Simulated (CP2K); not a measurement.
# CH5GaO2 (SMILES [CH3][Ga]([OH])[OH]) at B3LYP/6-31G(d) (spherical functions), part 2 of 2

CP2K 2026.2. Earlier steps stand in the parts before.

### 3 The distorted shape

The input, job.inp:

```
&GLOBAL
    PROJECT job
    RUN_TYPE ENERGY
    PRINT_LEVEL MEDIUM
&END GLOBAL

&FORCE_EVAL
    METHOD QS
    &DFT
        BASIS_SET_FILE_NAME ./6_31gs.basis
        POTENTIAL_FILE_NAME POTENTIAL
        # Quickstep
        &QS
            METHOD GAPW
            EPS_DEFAULT 1.0E-10
        &END QS
        # real-space grids
        &MGRID
            CUTOFF 280
            REL_CUTOFF 50
            NGRIDS 4
        &END MGRID
        &POISSON
            PERIODIC NONE
            POISSON_SOLVER MULTIPOLE
        &END POISSON
        &SCF
            SCF_GUESS ATOMIC
            EPS_SCF 1.0E-07
            MAX_SCF 150
            ADDED_MOS 3
            &DIAGONALIZATION
                ALGORITHM STANDARD
            &END DIAGONALIZATION
            &MIXING
                METHOD DIRECT_P_MIXING
                ALPHA 0.4
            &END MIXING
        &END SCF
        # functional
        &XC
            &XC_FUNCTIONAL
                &HYB_GGA_XC_B3LYP
                &END HYB_GGA_XC_B3LYP
            &END XC_FUNCTIONAL
            # exact exchange
            &HF
                FRACTION 0.2
                &SCREENING
                    EPS_SCHWARZ 1.0E-10
                &END SCREENING
                &MEMORY
                    MAX_MEMORY 1050
                &END MEMORY
            &END HF
        &END XC
        &PRINT
            &MOMENTS
                PERIODIC F
                REFERENCE COM
                MAX_MOMENT 1
            &END MOMENTS
            &MO ON
                ENERGIES T
                OCCUPATION_NUMBERS T
                NDIGITS 6
                &EACH
                    QS_SCF 0
                &END EACH
                ADD_LAST NUMERIC
            &END MO
            &LOWDIN ON
            &END LOWDIN
            &HIRSHFELD OFF
            &END HIRSHFELD
            &MO_MOLDEN ON
                NDIGITS 8
            &END MO_MOLDEN
        &END PRINT
    &END DFT
    &SUBSYS
        &CELL
            ABC 8.8 10.7 11.9
            PERIODIC NONE
        &END CELL
        &COORD
            UNIT bohr
            C      0.2295110     1.6025482    -2.3881130
            Ga    -0.0762467    -0.1378895     0.8253662
            O      0.4154601    -3.4772246     1.0678181
            O     -0.8574594     1.5386755     3.6597664
            H      0.4909508     0.0462983    -4.1534290
            H      1.8656359     2.8578933    -2.3550428
            H     -1.4449753     2.7539584    -2.7343109
            H      0.2327236    -4.1707541     2.7315330
            H     -0.9613944     0.5235146     5.1568075
        &END COORD
        &TOPOLOGY
            &CENTER_COORDINATES
            &END CENTER_COORDINATES
        &END TOPOLOGY
        &KIND C
            BASIS_SET 6-31Gs
            POTENTIAL ALL
            LEBEDEV_GRID 194
            RADIAL_GRID 100
        &END KIND
        &KIND Ga
            BASIS_SET 6-31Gs
            POTENTIAL ALL
            LEBEDEV_GRID 194
            RADIAL_GRID 100
        &END KIND
        &KIND O
            BASIS_SET 6-31Gs
            POTENTIAL ALL
            LEBEDEV_GRID 194
            RADIAL_GRID 100
        &END KIND
        &KIND H
            BASIS_SET 6-31Gs
            POTENTIAL ALL
            LEBEDEV_GRID 194
            RADIAL_GRID 100
        &END KIND
    &END SUBSYS
&END FORCE_EVAL
```

Launch:

```console
$ OMP_NUM_THREADS=1 cp2k.psmp job.inp > job.out
```

Output:

```text
CP2K| version string:                                       CP2K version 2026.2
 CP2K| Input file name                                                   job.inp

 GLOBAL| Basis set file name                                      ./6_31gs.basis
 GLOBAL| Potential file name                                           POTENTIAL
 GLOBAL| Coordinate file name                                      __STD_INPUT__
 GLOBAL| Method name                                                        CP2K
 GLOBAL| Project name                                                        job
 GLOBAL| Run type                                                         ENERGY
 GLOBAL| FFT library                                                       FFTW3
 GLOBAL| Diagonalization library                                       ScaLAPACK
 GLOBAL| Global print level                                               MEDIUM
 GLOBAL| Total number of message passing processes                             1
 GLOBAL| Number of threads for this process                                    1
 GLOBAL| CPU model name                     Intel(R) Xeon(R) Processor @ 2.70GHz

 CELL| Volume [angstrom^3]:                                          1120.504000
 CELL| Vector a [angstrom]:       8.800     0.000     0.000   |a| =     8.800000
 CELL| Vector b [angstrom]:       0.000    10.700     0.000   |b| =    10.700000
 CELL| Vector c [angstrom]:       0.000     0.000    11.900   |c| =    11.900000
 CELL| Angle (b,c), alpha [degree]:                                    90.000000
 CELL| Angle (a,c), beta  [degree]:                                    90.000000
 CELL| Angle (a,b), gamma [degree]:                                    90.000000
 CELL| Numerically orthorhombic:                                             YES
 CELL| Periodicity                                                          NONE

 GENERATE|  Preliminary Number of Bonds generated:                             0
 GENERATE|  Achieved consistency in connectivity generation.

 PW_GRID| Information for grid number                                          1
 PW_GRID| Cutoff [a.u.]                                                     22.5
 PW_GRID| spherical cutoff:                                                   NO
 PW_GRID|   Bounds   1              0      49                Points:          50
 PW_GRID|   Bounds   2              0      49                Points:          50
 PW_GRID|   Bounds   3              0      49                Points:          50
 PW_GRID| Volume element (a.u.^3)  0.6049E-01     Volume (a.u.^3)      7561.5359
 PW_GRID| Grid span                                                    HALFSPACE

 DFT| Spin restricted Kohn-Sham (RKS) calculation                            RKS
 DFT| Multiplicity                                                             1
 DFT| Number of spin states                                                    1
 DFT| Charge                                                                   0
 DFT| Self-interaction correction (SIC)                                       NO
 DFT| Cutoffs: density                                              1.000000E-10
 DFT|          gradient                                             1.000000E-10
 DFT|          tau                                                  1.000000E-10
 DFT|          cutoff_smoothing_range                               0.000000E+00
 DFT| XC density smoothing                                                  NONE
 DFT| XC derivatives                                                          PW

 FUNCTIONAL| HYB_GGA_XC_B3LYP:
 FUNCTIONAL| {scale=1.000, spin-unpolarized}

[... 248 lines left out ...]
  Step     Update method      Time    Convergence         Total energy    Change
[... 1 line left out ...]
  Decoupling Energy:                                              -0.0000615727
[... 2 lines left out ...]
  Decoupling Energy:                                              -0.0000455016
[... 1 line left out ...]
  Decoupling Energy:                                              -0.0000189744
[... 1 line left out ...]
  Decoupling Energy:                                              -0.0000033750
[... 1 line left out ...]
  Decoupling Energy:                                               0.0000064191
[... 1 line left out ...]
  Decoupling Energy:                                               0.0000123062
[... 1 line left out ...]
  Decoupling Energy:                                               0.0000158442
     7 DIIS/Diag.  0.79E-03    3.3     0.04597817     -2116.2257490289  3.93E-03
  Decoupling Energy:                                               0.0000212622
     8 DIIS/Diag.  0.11E-03    3.9     0.00061855     -2116.2205356711  5.21E-03
  Decoupling Energy:                                               0.0000213288
     9 DIIS/Diag.  0.75E-04    3.1     0.00039517     -2116.2205357268 -5.56E-08
  Decoupling Energy:                                               0.0000212696
    10 DIIS/Diag.  0.62E-04    3.1     0.00019616     -2116.2205357276 -8.74E-10
  Decoupling Energy:                                               0.0000212954
    11 DIIS/Diag.  0.15E-04    3.1     0.00000583     -2116.2205357378 -1.02E-08
  Decoupling Energy:                                               0.0000212959
    12 DIIS/Diag.  0.79E-05    2.9     0.00000241     -2116.2205357379 -5.09E-11
  Decoupling Energy:                                               0.0000212963
    13 DIIS/Diag.  0.11E-05    3.1     0.00000094     -2116.2205357379 -1.77E-11
  Decoupling Energy:                                               0.0000212962
    14 DIIS/Diag.  0.82E-06    5.0     0.00000026     -2116.2205357379  2.73E-12
  Decoupling Energy:                                               0.0000212962
    15 DIIS/Diag.  0.20E-06    5.4     0.00000007     -2116.2205357379  2.27E-12

  *** SCF run converged in    15 steps ***

  Electronic density on regular grids:        -36.3816300788       21.6183699212
  Core density on regular grids:               58.0000000000        0.0000000000
  Hard and soft densities (Lebedev):          -75.3749063640      -53.7565370771
  Total Rho_soft + Rho1_hard - Rho1_soft      -57.9999993657
  Total charge density (r-space):               0.0000006343
  Total Rho_soft + Rho0_soft (g-space):        -0.0000035001

  Overlap energy of the core charge distribution:               0.00000198349029
  Self energy of the core charge distribution:               -735.23657093994541
  Core Hamiltonian energy:                                  -1504.49751501859782
  Hartree energy:                                             168.01222246670309
  Exchange-correlation energy:                                -18.81930115268102
  Hartree-Fock Exchange energy:                               -19.37082690962542

  GAPW| Exc from hard and soft atomic rho1:                   -61.41887400029398
  GAPW| local Eh = 1 center integrals:                         55.11032783307807

  Total energy:                                             -2116.22053573787252

 MO| EIGENVALUES AND OCCUPATION NUMBERS
 MO|
 MO|  Index      Eigenvalue [a.u.]        Eigenvalue [eV]             Occupation
 MO|      1            -372.547666          -10137.537541               2.000000
 MO|      2             -45.940428           -1250.102633               2.000000
 MO|      3             -40.698153           -1107.453057               2.000000
[... 28 lines of this table left out ...]
 MO|     32               0.042785               1.164248               0.000000
 MO| Sum:                                                              58.000000
 MO| E(Fermi):           -0.289334 a.u.         -7.873173 eV
 MO| Band gap:            0.271189 a.u.          7.379428 eV

 !-----------------------------------------------------------------------------!
                     Mulliken Population Analysis

 #  Atom  Element  Kind  Atomic population                           Net charge
       1     C        1          6.510312                             -0.510312
       2     Ga       2         30.402397                              0.597603
       3     O        3          8.715955                             -0.715955
[... 5 lines of this table left out ...]
       9     H        4          0.589546                              0.410454
 # Total charge                             58.000000                  0.000000

 !-----------------------------------------------------------------------------!

 LOWDIN POPULATION ANALYSIS

 #  Atom  Element  Kind  Atomic population                           Net charge
       1     C        1          6.509213                             -0.509213
       2     Ga       2         30.660307                              0.339693
       3     O        3          8.481726                             -0.481726
[... 5 lines of this table left out ...]
       9     H        4          0.674209                              0.325791
 # Total charge                             58.000000                  0.000000

 ELECTRIC/MAGNETIC MOMENTS
  Reference Point [Bohr]              8.02492678     10.60350545     11.61054453
  Charges
    Electronic=    -58.00000000    Core=    58.00000000    Total=     0.00000000
  Dipoles are based on the traditional operator.
  Dipole moment [Debye]
    X= -0.6560599E-01 Y= -0.3100771E+00 Z=  0.7807335E+00  Total=      0.8426130

 ENERGY| Total FORCE_EVAL ( QS ) energy [hartree]          -2116.220535737872524

 MEMORY| Estimated peak process memory [MiB]                                 687

 -------------------------------------------------------------------------------
 ----                             MULTIGRID INFO                            ----
 -------------------------------------------------------------------------------
 count for grid        1:          22145          cutoff [a.u.]          140.00
 count for grid        2:           1839          cutoff [a.u.]           46.67
 count for grid        3:            653          cutoff [a.u.]           15.56
 count for grid        4:             79          cutoff [a.u.]            5.19
 total gridlevel count  :          24716

 -------------------------------------------------------------------------------
 -                                                                             -
 -                                T I M I N G                                  -
 -                                                                             -
 -------------------------------------------------------------------------------
 SUBROUTINE                       CALLS  ASD         SELF TIME        TOTAL TIME
                                MAXIMUM       AVERAGE  MAXIMUM  AVERAGE  MAXIMUM
 CP2K                                 1  1.0    0.024    0.024   66.836   66.836
 qs_energies                          1  2.0    0.000    0.000   66.333   66.333
 scf_env_do_scf                       1  3.0    0.000    0.000   66.004   66.004
 scf_env_do_scf_inner_loop           15  4.0    0.003    0.003   66.004   66.004
 qs_ks_update_qs_env                 15  5.0    0.000    0.000   62.220   62.220
 rebuild_ks_matrix                   15  6.0    0.000    0.000   62.218   62.218
 qs_ks_build_kohn_sham_matrix        15  7.0    0.008    0.008   62.218   62.218
 qs_vxc_create                       15  8.0    0.001    0.001   27.147   27.147
 xc_vxc_pw_create                    15  9.0    0.227    0.227   27.146   27.146
 xc_functional_eval                 285 10.1    0.007    0.007   21.443   21.443
 libxc_lda_eval                     285 11.1   21.422   21.422   21.436   21.436
 xc_rho_set_and_dset_create          15 10.0    0.232    0.232   20.773   20.773
 calculate_vxc_atom                  15  8.0    0.697    0.697   17.029   17.029
 fft_wrap_pw1pw2                    275 10.3    0.013    0.013   14.498   14.498
 fft_wrap_pw1pw2_140                182 11.7    0.371    0.371   14.074   14.074
 -------------------------------------------------------------------------------

 -------------------------------------------------------------------------------
```

Wall time 68 s (1 thread of Intel Xeon at 2.70GHz, shared host); peak memory 0.67 GiB.

### 4 Summary of results

The summary covers parts 1 to 2.

Level: B3LYP/6-31G* (spherical functions).

| quantity | value |
| --- | --- |
| first shape: total energy | -2116.23242 Eh |
| first shape: dipole moment | 0.79 D |
| first shape: HOMO energy | -7.86 eV |
| first shape: LUMO energy | -0.46 eV |
| first shape: HOMO–LUMO gap | 7.41 eV |
| distorted shape: total energy | -2116.22054 Eh |
| distorted shape: dipole moment | 0.84 D |
| distorted shape: HOMO energy | -7.87 eV |
| distorted shape: LUMO energy | -0.49 eV |
| distorted shape: HOMO–LUMO gap | 7.38 eV |
| energy change with the C1–H5 bond stretched from 1.090 to 1.253 Å | 0.323 eV |

What this shows: With the C1–H5 bond stretched from 1.090 to 1.253 Å the energy rises by 0.32 eV (7.5 kcal/mol). The first shape isn't relaxed at this level, so the change isn't measured from a minimum.
